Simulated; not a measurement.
# Ta4Cu: one candidate of a structure search, part 2 of 2

The task: take a trial cell of Ta4Cu to zero force and stress.

DFT PBE, scalar-relativistic, plane waves, PAW. The steps go on from the part before.

**4. Final relaxation**

The end of the coarse run is made exact in the group found at a tolerance of 0.06 Å and reduced to its primitive cell.

File input.yaml:

```yaml
crystal:
  lattice:
    - [4.8577647975, 0.0, 0.0]
    - [0.0, 4.8577647975, 0.0]
    - [0.0, 0.0, 4.8577647975]
  atoms:
    - { symbol: Ta, position: [0.0, 0.5, 0.5] }
    - { symbol: Ta, position: [0.5, 0.0, 0.5] }
    - { symbol: Ta, position: [0.5, 0.5, 0.0] }
    - { symbol: Ta, position: [0.5, 0.5, 0.5] }
    - { symbol: Cu, position: [0.0, 0.0, 0.0] }
basis:
  ecutwfc: 420
kpoints:
  mp_grid: { grid: [8, 8, 8] }
hamiltonian:
  xc: pbe
scf:
  occupations: { method: gaussian, width: 0.1 }
output:
  forces: true
  stress: true
  eigenvalues: true
relax:
  adjacent_minimum: "off"
  f_tol: 0.01
  max_steps: 80
  cell: { stress_tol: 0.05 }
```

The run is started by

```console
$ dft run input.yaml --threads 1 --pin off --max-ram 2560MiB --backend cpu --events-out ev --progress --plain --runs-dir out
```

The log of the run:

```text
Warning: RAYON_NUM_THREADS=1 ignored (pool sized by the plan → 1); use --threads N
Engine: dft, aarch64-unknown-linux-gnu
Pseudopotentials: kind: paw
Pseudopotential: Ta, paw, valence charge 13, recommended cutoff 420 eV (normal), Ta.paw
Pseudopotential: Cu, paw, valence charge 19, recommended cutoff 420 eV (normal), Cu.paw
Functional definition: PBE
  parameter kappa = 0.804
  parameter beta = 0.06672455060314922
  exchange = pbe_x(kappa = kappa, mu = beta*pi^2/3)
  correlation = pbe_c(beta = beta)
Crystal: 5 atoms, lattice volume = 114.633 Å³
Basis set: ecut = 420 eV, 2205 PW (Γ), exchange–correlation on 72×72×72 points (8 copies of the dense FFT grid, shifted against one another)
Bands: 43, of which v1, the nominal top of the filled ones, is band 36 counted from 1 (35 counted from 0)
Symmetry: 48 space group operations
Space group: Pm-3m (ITA 221), of the structure as read, at distance tolerance 4.9e-5 Å
k-points: 35 of 512
Non-local potential: Ta, projectors of the file, l = 0: 3, l = 1: 2, l = 2: 2, l = 3: 1
Non-local potential: Cu, projectors of the file, l = 0: 3, l = 1: 2, l = 2: 3, l = 3: 1
PAW form: soft (Blöchl's): semilocal exchange-correlation on the pseudo side does not see the compensation charge
PAW one-centre angular grid: Ta, 590 points (default); XC on 64 Gauss nodes
PAW one-centre angular grid: Cu, 590 points (default); XC on 64 Gauss nodes
Initial density: superposition of atomic densities (neutral atoms: chi_scale 0, normalization atom), corrected by the library's trained network
Initial wavefunctions: pseudopotential atomic-orbital guess
Functional: x = pbe(κ = 0.804, μ = 0.2195149727645171), c = pbe(β = 0.06672455060314922)
SCF iter   1: F=—  HF=-46344.696770 eV  |F-HF|=—  |Δ(HF+E_count)|=         —  Δρ=1.79e-2  dr2=5.55e-1  ethr=1.77e-3  ⟨swp⟩=4.7  Hψ=5122  notcnv=0
preconditioner: auto → Kerker (q_TF=auto, 2.519 Å⁻¹)  [metal: Δε(μ)=0.007 eV  Ē_g=3.622 eV  σ=0.100 eV  W_gap=0.04  n_scr=26 (ndim 8)  ℏωp=19.3 eV  f_vac=0.000  D(μ)=7.41/eV (n_scr^D=80)]
SCF iter   2: F=—  HF=-46344.649411 eV  |F-HF|=—  |Δ(HF+E_count)|=   4.74e-2  Δρ=8.14e-3  dr2=1.59e-1  ethr=7.82e-4  ⟨swp⟩=1.1  Hψ=1790  notcnv=0  defer=1
SCF iter   3: F=—  HF=-46344.627204 eV  |F-HF|=—  |Δ(HF+E_count)|=   2.22e-2  Δρ=4.78e-3  dr2=2.86e-2  ethr=2.24e-4  ⟨swp⟩=2.0  Hψ=1940  notcnv=0  defer=1
SCF iter   4: F=—  HF=-46344.624042 eV  |F-HF|=—  |Δ(HF+E_count)|=   3.16e-3  Δρ=8.94e-4  dr2=1.64e-3  ethr=4.02e-5  ⟨swp⟩=2.0  Hψ=1633  notcnv=0  defer=1
SCF iter   5: F=—  HF=-46344.623838 eV  |F-HF|=—  |Δ(HF+E_count)|=   2.04e-4  Δρ=3.99e-4  dr2=1.22e-4  ethr=2.30e-6  ⟨swp⟩=2.0  Hψ=1979  notcnv=0  defer=28
SCF iter   6: F=—  HF=-46344.623820 eV  |F-HF|=—  |Δ(HF+E_count)|=   1.77e-5  Δρ=5.80e-5  dr2=4.02e-6  ethr=1.71e-7  ⟨swp⟩=2.0  Hψ=1743  notcnv=0  defer=42
SCF iter   7: F=—  HF=-46344.623837 eV  |F-HF|=—  |Δ(HF+E_count)|=   1.69e-5  Δρ=1.45e-5  dr2=2.93e-7  ethr=5.67e-9  ⟨swp⟩=2.1  Hψ=1984  notcnv=0  defer=46
SCF iter   8: F=—  HF=-46344.623837 eV  |F-HF|=—  |Δ(HF+E_count)|=   3.09e-9  Δρ=7.99e-6  dr2=1.01e-7  ethr=1.41e-10  ⟨swp⟩=10.3  Hψ=6258  notcnv=0
SCF iter   9: F=-46344.623837 eV  HF=-46344.623837 eV  |F-HF|=6.24e-9  |Δ(HF+E_count)|=   8.27e-9  Δρ=1.83e-6  dr2=5.10e-9  ethr=1.41e-10  ⟨swp⟩=4.0  Hψ=4633  notcnv=0
SCF 1 converged in 9 iterations: F = -46344.623837 eV  dr2 = 5.10e-9
relax step   1: F+E_penalty+E_count = -46344.62383728 eV  Δ(F+E_penalty+E_count) = +0.000e0 eV  max|allowed force component| = 3.597e-29 eV/Å  Δτ_max = 0.0000 Å  P = +1.164 GPa  Ω = 114.633 Å³  (9 SCF iters, dr2 threshold 1.00e-7 eV, accepted)
Crystal: 5 atoms, lattice volume = 116.550 Å³
Basis set: ecut = 420 eV, 2301 PW (Γ), exchange–correlation on 72×72×72 points (8 copies of the dense FFT grid, shifted against one another)
Initial density: handed on by an earlier stage of this run
Initial wavefunctions: those handed on with the density
iter 1 solved again at ethr=9.26e-5 eV; its pass at ethr=3.10e-3 eV (dr2=6.57e-2 eV) is discarded
SCF iter   1: F=—  HF=-46344.635159 eV  |F-HF|=—  |Δ(HF+E_count)|=         —  Δρ=6.24e-3  dr2=6.60e-2  ethr=9.26e-5  ⟨swp⟩=1.0  Hψ=6821  notcnv=0
preconditioner: auto → Kerker (q_TF=auto, 2.512 Å⁻¹)  [metal: Δε(μ)=0.030 eV  Ē_g=3.730 eV  σ=0.100 eV  W_gap=0.17  n_scr=26 (ndim 8)  ℏωp=19.2 eV  f_vac=0.000  D(μ)=7.71/eV (n_scr^D=80)]
SCF iter   2: F=—  HF=-46344.628819 eV  |F-HF|=—  |Δ(HF+E_count)|=   6.34e-3  Δρ=1.44e-3  dr2=1.00e-2  ethr=9.26e-5  ⟨swp⟩=2.0  Hψ=1677  notcnv=0
SCF iter   3: F=—  HF=-46344.627081 eV  |F-HF|=—  |Δ(HF+E_count)|=   1.74e-3  Δρ=1.11e-3  dr2=3.19e-3  ethr=1.41e-5  ⟨swp⟩=2.0  Hψ=1783  notcnv=0
SCF iter   4: F=—  HF=-46344.626703 eV  |F-HF|=—  |Δ(HF+E_count)|=   3.78e-4  Δρ=2.77e-4  dr2=1.19e-4  ethr=4.49e-6  ⟨swp⟩=2.0  Hψ=1722  notcnv=0
SCF iter   5: F=—  HF=-46344.626724 eV  |F-HF|=—  |Δ(HF+E_count)|=   2.11e-5  Δρ=8.06e-5  dr2=8.55e-6  ethr=1.67e-7  ⟨swp⟩=2.0  Hψ=2003  notcnv=0
SCF iter   6: F=—  HF=-46344.626726 eV  |F-HF|=—  |Δ(HF+E_count)|=   1.78e-6  Δρ=2.24e-5  dr2=9.57e-7  ethr=1.20e-8  ⟨swp⟩=2.0  Hψ=1969  notcnv=0
SCF iter   7: F=-46344.626726 eV  HF=-46344.626726 eV  |F-HF|=5.45e-8  |Δ(HF+E_count)|=   2.21e-7  Δρ=6.90e-6  dr2=6.15e-8  ethr=7.04e-10  ⟨swp⟩=6.4  Hψ=5793  notcnv=0
SCF 2 converged in 7 iterations: F = -46344.626726 eV  dr2 = 6.15e-8
relax step   2: F+E_penalty+E_count = -46344.62672584 eV  Δ(F+E_penalty+E_count) = -2.889e-3 eV  max|allowed force component| = 6.114e-30 eV/Å  Δτ_max = 0.0000 Å  P = -0.561 GPa  Ω = 116.550 Å³  energy of the carried Pulay correction = -5.695e-4 eV  (7 SCF iters, dr2 threshold 5.00e-7 eV, accepted)
Crystal: 5 atoms, lattice volume = 115.920 Å³
iter 1 solved again at ethr=1.09e-5 eV; its pass at ethr=3.10e-3 eV (dr2=7.74e-3 eV) is discarded
SCF iter   1: F=—  HF=-46344.628910 eV  |F-HF|=—  |Δ(HF+E_count)|=         —  Δρ=2.13e-3  dr2=7.45e-3  ethr=1.09e-5  ⟨swp⟩=1.0  Hψ=5229  notcnv=0
preconditioner: auto → Kerker (q_TF=auto, 2.514 Å⁻¹)  [metal: Δε(μ)=0.008 eV  Ē_g=3.696 eV  σ=0.100 eV  W_gap=0.05  n_scr=26 (ndim 8)  ℏωp=19.2 eV  f_vac=0.000  D(μ)=7.69/eV (n_scr^D=80)]
SCF iter   2: F=—  HF=-46344.628253 eV  |F-HF|=—  |Δ(HF+E_count)|=   6.58e-4  Δρ=5.57e-4  dr2=1.24e-3  ethr=1.05e-5  ⟨swp⟩=1.7  Hψ=1564  notcnv=0
SCF iter   3: F=—  HF=-46344.628061 eV  |F-HF|=—  |Δ(HF+E_count)|=   1.91e-4  Δρ=3.98e-4  dr2=3.49e-4  ethr=1.74e-6  ⟨swp⟩=2.0  Hψ=1782  notcnv=0
SCF iter   4: F=—  HF=-46344.628041 eV  |F-HF|=—  |Δ(HF+E_count)|=   2.03e-5  Δρ=7.54e-5  dr2=1.38e-5  ethr=4.91e-7  ⟨swp⟩=1.8  Hψ=1657  notcnv=0
iter 5 did not close the SCF: its close was put off for the readings that it lacked (scf_convergence_deferred on its scf_iter line)
SCF iter   5: F=-46344.628040 eV  HF=-46344.628040 eV  |F-HF|=8.40e-9  |Δ(HF+E_count)|=   6.16e-7  Δρ=1.53e-5  dr2=2.76e-7  ethr=1.95e-8  ⟨swp⟩=2.0  Hψ=2017  notcnv=0
SCF iter   6: F=-46344.628040 eV  HF=-46344.628040 eV  |F-HF|=3.03e-8  |Δ(HF+E_count)|=   1.57e-7  Δρ=5.64e-6  dr2=7.15e-8  ethr=3.88e-10  ⟨swp⟩=4.0  Hψ=6486  notcnv=0
SCF 3 converged in 6 iterations: F = -46344.628040 eV  dr2 = 7.15e-8
relax step   3: F+E_penalty+E_count = -46344.62804047 eV  Δ(F+E_penalty+E_count) = -1.315e-3 eV  max|allowed force component| = 7.073e-30 eV/Å  Δτ_max = 0.0000 Å  P = -0.011 GPa  Ω = 115.920 Å³  energy of the carried Pulay correction = -3.834e-4 eV  (6 SCF iters, dr2 threshold 5.00e-7 eV, accepted)
Initial wavefunctions: pseudopotential atomic-orbital guess (no wavefunctions were taken with the density)
iter 1 solved again at ethr=1.21e-7 eV; its pass at ethr=3.10e-3 eV (dr2=8.61e-5 eV) is discarded
SCF iter   1: F=—  HF=-46344.628123 eV  |F-HF|=—  |Δ(HF+E_count)|=         —  Δρ=2.20e-4  dr2=1.30e-6  ethr=1.21e-7  ⟨swp⟩=3.2  Hψ=9144  notcnv=0
preconditioner: auto → Kerker (q_TF=auto, 2.514 Å⁻¹)  [metal: Δε(μ)=0.013 eV  Ē_g=3.709 eV  σ=0.100 eV  W_gap=0.08  n_scr=26 (ndim 8)  ℏωp=19.2 eV  f_vac=0.000  D(μ)=7.66/eV (n_scr^D=80)]
SCF iter   2: F=—  HF=-46344.628349 eV  |F-HF|=—  |Δ(HF+E_count)|=   2.26e-4  Δρ=1.12e-4  dr2=3.55e-7  ethr=1.83e-9  ⟨swp⟩=1.8  Hψ=1759  notcnv=0
SCF iter   3: F=—  HF=-46344.628420 eV  |F-HF|=—  |Δ(HF+E_count)|=   7.13e-5  Δρ=1.42e-6  dr2=6.92e-9  ethr=5.00e-10  ⟨swp⟩=1.0  Hψ=1506  notcnv=0
SCF iter   4: F=—  HF=-46344.628420 eV  |F-HF|=—  |Δ(HF+E_count)|=  4.37e-11  Δρ=1.07e-6  dr2=1.91e-9  ethr=9.74e-12  ⟨swp⟩=2.0  Hψ=2090  notcnv=0
SCF iter   5: F=—  HF=-46344.628420 eV  |F-HF|=—  |Δ(HF+E_count)|=  1.89e-10  Δρ=8.25e-7  dr2=4.65e-10  ethr=2.69e-12  ⟨swp⟩=2.0  Hψ=1876  notcnv=0
SCF iter   6: F=-46344.628420 eV  HF=-46344.628420 eV  |F-HF|=1.46e-11  |Δ(HF+E_count)|=  5.09e-11  Δρ=1.43e-7  dr2=4.24e-11  ethr=1.00e-12  ⟨swp⟩=4.5  Hψ=5977  notcnv=0
SCF 4 converged in 6 iterations: F = -46344.628420 eV  dr2 = 4.24e-11
relax step   4: F+E_penalty+E_count = -46344.62842016 eV  Δ(F+E_penalty+E_count) = -3.797e-4 eV  max|allowed force component| = 6.022e-30 eV/Å  Δτ_max = 0.0000 Å  P = -0.008 GPa  Ω = 115.920 Å³  stress off target by 7.96e-3 GPa  SCF on the basis re-selected at this cell (its energy is not comparable with the rows above)  (6 SCF iters)
basis re-selected at this cell: Δ(F+E_penalty+E_count) = -3.797e-4 eV, ΔP = +0.003 GPa vs the last step (what re-selecting the basis moved, of the pressure what is left beyond the Pulay correction that the steps carried, after the strain that the cell walked since its last selection, with what the two solves' SCF thresholds leave and, on support functions, any second-order correction that the steps lacked; it is no measure of the basis error at this ecutwfc). This SCF's stress stands 7.96e-3 GPa from its target on what of the cell is left free (relax.cell.stress_tol is 5.00e-2 GPa) and its largest allowed force component is 6.02e-30 eV/Å (relax.f_tol is 1.00e-2 eV/Å): within both
SCF converged after 6 iterations
Free energy (F): -46344.628420 eV
Harris-Foulkes:  -46344.628420 eV  (|F-HF|=1.46e-11)
Internal energy: -46344.590116 eV  (E = F + TS)
E sigma→0 (E₀):  -46344.609268 eV
Entropy (-TS):   -0.038305 eV (-7.661 meV/atom)
Fermi energy:    12.416623 eV
--- Per-component energies (eV) ---
  E_band       = -1184.028188
  E_kinetic    = 1757.730645
  E_local      = -8699.191930  (includes V_loc(G=0)·N_el)
  E_nonlocal   = 464.051126
  E_hartree    = 3566.004563
  E_xc         = -954.257150
  E_vxc        = -919.491294  (∫ρ·V_xc dr)
  E_paw        = -35258.718091  (= ΣΔE_a)
  E_vpaw       = -919.136955  (= ΣTr[D̂ρ^β])
  E_aug_tail   = 0.000906  (compensation charges beyond the density's cutoff)
  E_ewald      = -7220.210184
  E_smearing   = -0.038305  (= −TS)
  E_closure    = -0.000000  (closes the sum)
  Σ components = -46344.628420   (vs F -46344.628420, Δ=0.00e0)
--- Forces (eV/Å), atoms counted from 1 ---
  atom   1  Ta    -0.00000000     0.00000000    -0.00000000
  atom   2  Ta     0.00000000     0.00000000     0.00000000
  atom   3  Ta    -0.00000000     0.00000000    -0.00000000
  atom   4  Ta     0.00000000    -0.00000000     0.00000000
  atom   5  Cu     0.00000000    -0.00000000     0.00000000
  max |Σ_I F_I| component: 8.02e-30 eV/Å
--- Stress (GPa, compression-positive) ---
       -0.007955       0.000000       0.000000
        0.000000      -0.007955       0.000000
        0.000000       0.000000      -0.007955
  P = ⅓ Tr σ = -0.0080 GPa (-0.080 kbar)
--- Band table (eV; the first three rows and the last of 35) ---
  k-point 0: bands = ["-99.2688", "-56.6552", "-56.6552", "-56.6552", "-55.7317", "-55.6819", "-55.6819", "-53.8612", "-23.1027", "-23.1027", "-23.1027", "-22.1861", "-22.1861", "-22.1861", "-22.1754", "-22.1754", "-22.1754", "-19.7951", "-19.7951", "-19.7951", "5.7954", "8.5323", "8.5323", "8.5323", "9.0249", "9.0249", "9.4878", "10.1671", "10.1671", "10.6132", "10.6132", "10.6132", "11.8272", "11.8272", "13.7117", "13.7117", "13.7117", "14.0246", "14.0246", "14.0246", "15.7597", "15.7797", "15.7797"]
  k-point 1: bands = ["-99.2688", "-56.6551", "-56.6551", "-56.6551", "-55.7295", "-55.6823", "-55.6819", "-53.8634", "-23.0997", "-23.0997", "-23.0184", "-22.1873", "-22.1873", "-22.1863", "-22.1769", "-22.1769", "-22.1761", "-19.9132", "-19.7966", "-19.7966", "5.9334", "8.5551", "8.6440", "8.6440", "9.0566", "9.1309", "9.6053", "10.1979", "10.2090", "10.5972", "10.6180", "10.6180", "11.6891", "11.8780", "13.3150", "13.3150", "13.4516", "13.9675", "14.2184", "14.2184", "15.5594", "15.7802", "15.8495"]
  k-point 2: bands = ["-99.2688", "-56.6551", "-56.6551", "-56.6551", "-55.7240", "-55.6836", "-55.6819", "-53.8687", "-23.0925", "-23.0925", "-22.7845", "-22.1917", "-22.1917", "-22.1867", "-22.1793", "-22.1793", "-22.1789", "-20.2268", "-19.8002", "-19.8002", "6.3007", "8.6127", "8.9519", "8.9519", "9.0323", "9.1301", "10.1392", "10.2778", "10.4943", "10.5555", "10.6186", "10.6186", "11.3099", "12.0474", "12.8317", "12.8317", "13.1605", "13.8348", "14.0055", "14.0055", "14.9541", "15.7812", "16.2793"]
  k-point 34: bands = ["-99.2688", "-56.6551", "-56.6551", "-56.6551", "-55.6861", "-55.6861", "-55.6861", "-53.9072", "-22.3078", "-22.2682", "-22.2682", "-22.2682", "-22.1950", "-22.1950", "-22.1334", "-22.1334", "-22.1334", "-20.8737", "-20.8737", "-20.8737", "9.4618", "9.4618", "9.4618", "9.4743", "10.6424", "10.6424", "11.0312", "11.0312", "11.0312", "11.0797", "11.0797", "11.0797", "11.9446", "12.4198", "12.4198", "12.4198", "13.9770", "13.9770", "13.9770", "14.3260", "14.3260", "14.6048", "14.6048"]
--- Relaxed structure (3 steps of the walk, 3 accepted, 1 SCFs on fresh bases) ---
  F+E_penalty+E_count = -46344.62842016 eV   max|allowed force component| = 6.022e-30 eV/Å   (the final SCF, on the basis selected at the relaxed cell)
  cell:  # Å, volume = 115.9199 Å³
    - [4.87587613543386, -2.246918268451775e-34, 0.0]
    - [-2.246918268451775e-34, 4.87587613543386, -3.2098832406453934e-35]
    - [0.0, 0.0, 4.87587613543386]
  atoms:
    - { symbol: Ta, position: [-1.321547408988372e-36, 0.5, 0.5] }
    - { symbol: Ta, position: [0.5, -5.730146968496521e-37, 0.5] }
    - { symbol: Ta, position: [0.5, 0.5, 2.5811472829975594e-37] }
    - { symbol: Ta, position: [0.5, 0.5, 0.5] }
    - { symbol: Cu, position: [8.590058157984046e-36, -2.6327702286547444e-37, -1.084081858882594e-36] }
```

Wall time 39 s (1 thread of Arm Neoverse V2, shared host); peak memory 0.45 GiB.

The steps of the relaxation:

```
step  energy from step 1 (eV/cell)  largest force component (eV/Å)  pressure (GPa)  volume (Å³)
   1                        0.0000                          0.0000            1.16       114.63
   2                       -0.0029                          0.0000           -0.56       116.55
   3                       -0.0042                          0.0000           -0.01       115.92
   4                       -0.0046                          0.0000           -0.01       115.92
```

Step 1 is the start. Step 4 repeats the geometry before it on a plane-wave basis chosen anew for that cell, so its energy need not be comparable with the rows above.

|  | before | after | change |
| --- | --- | --- | --- |
| a (Å) | 4.858 | 4.876 | +0.4 % |
| b (Å) | 4.858 | 4.876 | +0.4 % |
| c (Å) | 4.858 | 4.876 | +0.4 % |
| volume (Å³/atom) | 22.93 | 23.18 | +1.1 % |
| shortest distance (Å) | 2.429 | 2.438 | +0.4 % |
| space group (0.01 Å) | Pm-3m | Pm-3m | same |

Forces and stress were held to the start's 48 operations: a distortion of lower symmetry was not tested.

**5. Outcome**

This closing draws on all 2 parts. Changes of volume or cell count from the first structure of part 1.

| quantity | value |
| --- | --- |
| symmetry at the end (tolerance 0.05 Å) | space group Pm-3m (No. 221) |
| conventional cell | a = 4.876 Å, b = 4.876 Å, c = 4.876 Å, α = 90.00°, β = 90.00°, γ = 90.00° |
| volume | 23.18 Å³/atom |
| energy over the elements | +1.91 eV/atom |
| gap on the mesh | none (metal) |

In words: The space group Pm-3m (No. 221) is kept, and the volume per atom grows by 43.3 % from the first guess. With a positive formation energy it can't be a ground state. No finished test with a distortion of lower symmetry is shown, so the end may be a saddle point. Spin-orbit coupling is left out for Ta.
